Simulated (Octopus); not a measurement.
# BNH2Cl2 (SMILES NB(Cl)Cl): a chain of runs, part 2 of 4

Octopus 16.4.

## Step 3: Energy and gradient at PZ81 LDA (scalar, in the pseudopotentials, pseudodojo_pbesol potentials, box margin 4 angstrom, extra states 0, grid spacing 0.17 angstrom, mix field default) (run 2)

Started as:

```
$ OMP_NUM_THREADS=1 octopus > gs.log
```

The program printed:

```text
Version                : 16.4
************************** Calculation Mode **************************
Input: [CalculationMode = gs]
Input: [SpinComponents = unpolarized]
******************************* Space ********************************
Octopus will run in 3 dimension(s).
Octopus will treat the system as periodic in 0 dimension(s).
Input: [AllElectronType = no]
Input: [PseudopotentialSet = pseudodojo_pbesol]
Reading Coordinates from Coordinates block
****************************** Species *******************************
  Species 'N'
    type             : pseudopotential
    file format      : UPF2
    valence charge   : 5.0
    atomic number    :   7
    form on file     : kleinman-bylander
    lmax             : 1
    llocal           : -1
    projectors per l : 2
    total projectors : 4
    application form : kleinman-bylander
    orbitals         :  4
    bound orbitals   :  4
  Species 'B'
    type             : pseudopotential
    file format      : UPF2
    valence charge   : 3.0
    atomic number    :   5
    form on file     : kleinman-bylander
    lmax             : 1
    llocal           : -1
    projectors per l : 2
    total projectors : 4
    application form : kleinman-bylander
    orbitals         :  4
    bound orbitals   :  4
  Species 'Cl'
    type             : pseudopotential
    file format      : UPF2
    valence charge   : 7.0
    atomic number    :  17
    form on file     : kleinman-bylander
    lmax             : 2
    llocal           : -1
    projectors per l : 2
    total projectors : 6
    application form : kleinman-bylander
    orbitals         :  4
    bound orbitals   :  4
  Species 'H'
    type             : pseudopotential
    file format      : UPF2
    valence charge   : 1.0
    atomic number    :   1
    form on file     : kleinman-bylander
    lmax             : 1
    llocal           : -1
    projectors per l : 2
    total projectors : 4
    application form : kleinman-bylander
    orbitals         :  1
    bound orbitals   :  1
***************************** Symmetries *****************************
Symmetry elements : (sigma)
Symmetry group    : Cs
Input: [CurvMethod = curv_affine]
Input: [DerivativesStencil = stencil_star]
Input: [SmearingFunction = semiconducting]
Input: [SymmetrizeDensity = no]
******************************* States *******************************
Total electronic charge  =       24.000
Number of states         =       12
States block-size        =        4
************************** Parallelization ***************************
Info: Octopus will run in *serial*
******************************** Grid ********************************
Simulation Box:
  Type = minimum
  Radius  [A] =   4.000
Main mesh:
  Spacing [A] = ( 0.170, 0.170, 0.170)    volume/point [A^3] =      0.00491
  # inner mesh =     116893
  # total mesh =     162507
  Grid Cutoff [eV] =  1301.142306    Grid Cutoff [Ry] =    95.632204
Input: [StatesPack = yes]
** Warning:
**   The XCFunctional that you selected does not match the one used
**   to generate the pseudopotentials.
Input: [StatesOrthogonalization = cholesky_serial]
**************************** Theory Level ****************************
Input: [TheoryLevel = kohn_sham]
Exchange-correlation:
  Exchange
    Slater exchange (LDA)
  Correlation
    Perdew & Zunger (Modified) (LDA)
****************************** Hartree *******************************
Input: [DressedOrbitals = no]
The chosen Poisson solver is 'interpolating scaling functions'
Input: [FilterPotentials = filter_TS]
Info: Pseudopotential for N
  Radii for localized parts:
    local part     =  1.2 A
    non-local part =  1.1 A
    orbitals       =  4.2 A
Info: Pseudopotential for B
  Radii for localized parts:
    local part     =  1.1 A
    non-local part =  1.0 A
    orbitals       =  5.7 A
Info: Pseudopotential for Cl
  Radii for localized parts:
    local part     =  1.2 A
    non-local part =  1.3 A
    orbitals       =  4.2 A
Info: Pseudopotential for H
  Radii for localized parts:
    local part     =  1.0 A
    non-local part =  0.8 A
    orbitals       =  4.6 A
Input: [RelativisticCorrection = non_relativistic]
Input: [DFTULevel = dft_u_none]
Input: [MagneticConstrain = 0]
****************** Approximate memory requirements *******************
Mesh
  global  :       1.2 MiB
  local   :       5.0 MiB
  total   :       6.2 MiB
States
  real    :      14.9 MiB (par_kpoints + par_states + par_domains)
  complex :      29.8 MiB (par_kpoints + par_states + par_domains)
Info: Generating external potential
      done.
Input: [InteractionTiming = timing_exact]
Info: Octopus initialization completed.
Info: Starting calculation mode.
Info: Allocating ground state wave-functions
      Block       1 contains       4 states:       1 -       4
      Block       2 contains       4 states:       5 -       8
      Block       3 contains       4 states:       9 -      12
Info: Ground-state allocation done.
Info: Could not find 'restart/gs' directory for restart.
Info: No restart information will be read.
** Warning:
**   Unable to read wavefunctions.
**   Starting from scratch!
**************************** Eigensolver *****************************
Input: [Eigensolver = cg]
Input: [Preconditioner = pre_filter]
Input: [PreconditionerFilterFactor = 0.5000]
Input: [SubspaceDiagonalization = standard]
Input: [MixField = potential] (what to mix during SCF cycles)
Input: [MixingScheme = broyden]
Info: Mixing uses    4 steps and restarts after   20 steps.
Input: [LCAOStart = lcao_states]
Input: [LCAOScaleFactor = 1.000]
Input: [LCAOMaximumOrbitalRadius = 10.58 A]
Info: Double-precision storage for     6 extra orbitals will be allocated.
Info: Unnormalized total charge =     23.998148
Info: Renormalized total charge =     24.000000
Info: Setting up Hamiltonian.
Info: Performing initial LCAO calculation with     18 orbitals.
Info: Getting Hamiltonian matrix elements.
Eigenvalues [eV]
 #st  Spin   Eigenvalue      Occupation
   1   --   -26.271981       2.000000
   2   --   -22.701886       2.000000
   3   --   -22.036683       2.000000
   4   --   -16.831461       2.000000
   5   --   -16.351829       2.000000
   6   --   -12.640796       2.000000
   7   --   -12.082748       2.000000
   8   --   -11.277069       2.000000
   9   --    -9.770345       2.000000
  10   --    -9.566674       2.000000
  11   --    -9.126115       2.000000
  12   --    -8.802936       2.000000
Info: Ground-state restart information will be written to 'restart/gs'.
Info: SCF using real wavefunctions.
Info: Starting SCF iteration.
*********************** SCF CYCLE ITER #    1 ************************
 etot  = -1.38952674E+03 abs_ev   =  9.32E+00 rel_ev   =  2.56E-02
 ediff =        5.11E+01 abs_dens =  3.12E+00 rel_dens =  1.30E-01
Converged eigenvectors: 0
#  State  Eigenvalue [eV]  Occupation    Error
      1      -27.072645    2.000000   ( 7.0E-02)
      2      -22.939490    2.000000   ( 4.5E-02)
      3      -22.215304    2.000000   ( 2.8E-02)
      4      -17.613687    2.000000   ( 8.5E-02)
      5      -17.297574    2.000000   ( 1.1E-01)
      6      -13.124907    2.000000   ( 5.7E-02)
      7      -12.448325    2.000000   ( 5.4E-02)
      8      -11.696164    2.000000   ( 5.6E-02)
      9       -9.895502    2.000000   ( 2.9E-02)
     10       -9.724294    2.000000   ( 3.2E-02)
     11       -9.211568    2.000000   ( 2.2E-02)
     12       -8.879952    2.000000   ( 2.2E-02)
                                                                     ^
*********************** SCF CYCLE ITER #    2 ************************
 etot  = -1.33867281E+03 abs_ev   =  3.11E+01 rel_ev   =  9.34E-02
 ediff =        1.87E+00 abs_dens =  8.70E-01 rel_dens =  3.63E-02
Converged eigenvectors: 0
#  State  Eigenvalue [eV]  Occupation    Error
      1      -24.118100    2.000000   ( 2.3E-02)
      2      -22.201175    2.000000   ( 9.4E-03)
      3      -21.623973    2.000000   ( 5.5E-03)
      4      -15.032452    2.000000   ( 2.0E-02)
      5      -14.789004    2.000000   ( 2.2E-02)
      6      -12.453095    2.000000   ( 1.0E-02)
      7      -11.052420    2.000000   ( 1.1E-02)
      8      -10.545142    2.000000   ( 5.2E-02)
      9       -9.130359    2.000000   ( 5.8E-03)
     10       -8.773298    2.000000   ( 3.0E-03)
     11       -8.450845    2.000000   ( 9.9E-03)
     12       -8.392955    2.000000   ( 3.9E-03)
                                                                     ^
[eigenvalue tables of the cycles between left out]
*********************** SCF CYCLE ITER #    3 ************************
 etot  = -1.28522070E+03 abs_ev   =  2.53E+01 rel_ev   =  8.23E-02
 ediff =        1.96E+00 abs_dens =  7.33E-01 rel_dens =  3.06E-02
*********************** SCF CYCLE ITER #    4 ************************
 etot  = -1.29091747E+03 abs_ev   =  2.34E+00 rel_ev   =  7.55E-03
 ediff =        2.09E-01 abs_dens =  1.52E-01 rel_dens =  6.35E-03
*********************** SCF CYCLE ITER #    5 ************************
 etot  = -1.28868406E+03 abs_ev   =  2.56E+00 rel_ev   =  8.33E-03
 ediff =        8.21E-02 abs_dens =  1.14E-01 rel_dens =  4.75E-03
*********************** SCF CYCLE ITER #    6 ************************
 etot  = -1.28574017E+03 abs_ev   =  1.16E+00 rel_ev   =  3.78E-03
 ediff =        1.08E-01 abs_dens =  5.36E-02 rel_dens =  2.23E-03
*********************** SCF CYCLE ITER #    7 ************************
 etot  = -1.28631391E+03 abs_ev   =  4.07E-01 rel_ev   =  1.33E-03
 ediff =        2.11E-02 abs_dens =  2.47E-02 rel_dens =  1.03E-03
*********************** SCF CYCLE ITER #    8 ************************
 etot  = -1.28600827E+03 abs_ev   =  2.76E-01 rel_ev   =  9.02E-04
 ediff =        1.12E-02 abs_dens =  8.08E-03 rel_dens =  3.37E-04
*********************** SCF CYCLE ITER #    9 ************************
 etot  = -1.28626834E+03 abs_ev   =  9.18E-02 rel_ev   =  2.99E-04
 ediff =        9.56E-03 abs_dens =  9.61E-03 rel_dens =  4.00E-04
*********************** SCF CYCLE ITER #   10 ************************
 etot  = -1.28632021E+03 abs_ev   =  6.27E-02 rel_ev   =  2.04E-04
 ediff =        1.91E-03 abs_dens =  4.74E-03 rel_dens =  1.97E-04
*********************** SCF CYCLE ITER #   11 ************************
 etot  = -1.28629133E+03 abs_ev   =  1.18E-02 rel_ev   =  3.84E-05
 ediff =        1.06E-03 abs_dens =  7.18E-04 rel_dens =  2.99E-05
*********************** SCF CYCLE ITER #   12 ************************
 etot  = -1.28628791E+03 abs_ev   =  4.72E-03 rel_ev   =  1.54E-05
 ediff =        1.25E-04 abs_dens =  6.81E-04 rel_dens =  2.84E-05
*********************** SCF CYCLE ITER #   13 ************************
 etot  = -1.28628628E+03 abs_ev   =  3.90E-04 rel_ev   =  1.27E-06
 ediff =        5.99E-05 abs_dens =  8.02E-05 rel_dens =  3.34E-06
*********************** SCF CYCLE ITER #   14 ************************
 etot  = -1.28628603E+03 abs_ev   =  9.34E-04 rel_ev   =  3.05E-06
 ediff =        9.27E-06 abs_dens =  1.33E-04 rel_dens =  5.53E-06
*********************** SCF CYCLE ITER #   15 ************************
 etot  = -1.28628635E+03 abs_ev   =  1.90E-04 rel_ev   =  6.18E-07
 ediff =        1.15E-05 abs_dens =  5.96E-05 rel_dens =  2.48E-06
*********************** SCF CYCLE ITER #   16 ************************
 etot  = -1.28628676E+03 abs_ev   =  4.42E-05 rel_ev   =  1.44E-07
 ediff =        1.51E-05 abs_dens =  3.13E-05 rel_dens =  1.30E-06
*********************** SCF CYCLE ITER #   17 ************************
 etot  = -1.28628660E+03 abs_ev   =  1.00E-04 rel_ev   =  3.28E-07
 ediff =        5.69E-06 abs_dens =  6.05E-06 rel_dens =  2.52E-07
Converged eigenvectors: 0
#  State  Eigenvalue [eV]  Occupation    Error
      1      -22.610921    2.000000   ( 2.9E-07)
      2      -21.108351    2.000000   ( 5.0E-07)
      3      -20.625643    2.000000   ( 8.8E-08)
      4      -13.547634    2.000000   ( 1.2E-07)
      5      -13.456691    2.000000   ( 8.7E-08)
      6      -11.366233    2.000000   ( 6.1E-07)
      7      -10.056407    2.000000   ( 3.9E-07)
      8       -9.546982    2.000000   ( 1.4E-07)
      9       -8.210827    2.000000   ( 2.9E-07)
     10       -7.939953    2.000000   ( 7.1E-08)
     11       -7.524643    2.000000   ( 2.3E-07)
     12       -7.348886    2.000000   ( 6.0E-07)
                                                                     ^
*********************** SCF CYCLE ITER #   18 ************************
 etot  = -1.28628623E+03 abs_ev   =  1.32E-04 rel_ev   =  4.30E-07
 ediff =        1.37E-05 abs_dens =  1.24E-05 rel_dens =  5.18E-07
Converged eigenvectors: 0
#  State  Eigenvalue [eV]  Occupation    Error
      1      -22.610895    2.000000   ( 8.9E-07)
      2      -21.108350    2.000000   ( 5.1E-07)
      3      -20.625651    2.000000   ( 2.5E-07)
      4      -13.547615    2.000000   ( 8.5E-07)
      5      -13.456662    2.000000   ( 6.5E-07)
      6      -11.366233    2.000000   ( 5.7E-07)
      7      -10.056410    2.000000   ( 3.9E-07)
      8       -9.546978    2.000000   ( 7.9E-07)
      9       -8.210832    2.000000   ( 3.1E-07)
     10       -7.939962    2.000000   ( 1.4E-07)
     11       -7.524651    2.000000   ( 2.3E-07)
     12       -7.348866    2.000000   ( 7.3E-07)
                                                                     ^
Info: SCF converged in   18 iterations
** Warning:
**   Some of the states are not fully converged!
Info: Number of matrix-vector products:       2912
Octopus emitted 3 warnings.
```

Run time: 25 s. Hardware: 1 thread of Arm Neoverse V1, shared host; peak memory 0.13 GiB.

Runs 3 to 4 aren't shown in full; the table further down has their settings and results.

(Continued in part 3 of 4.)
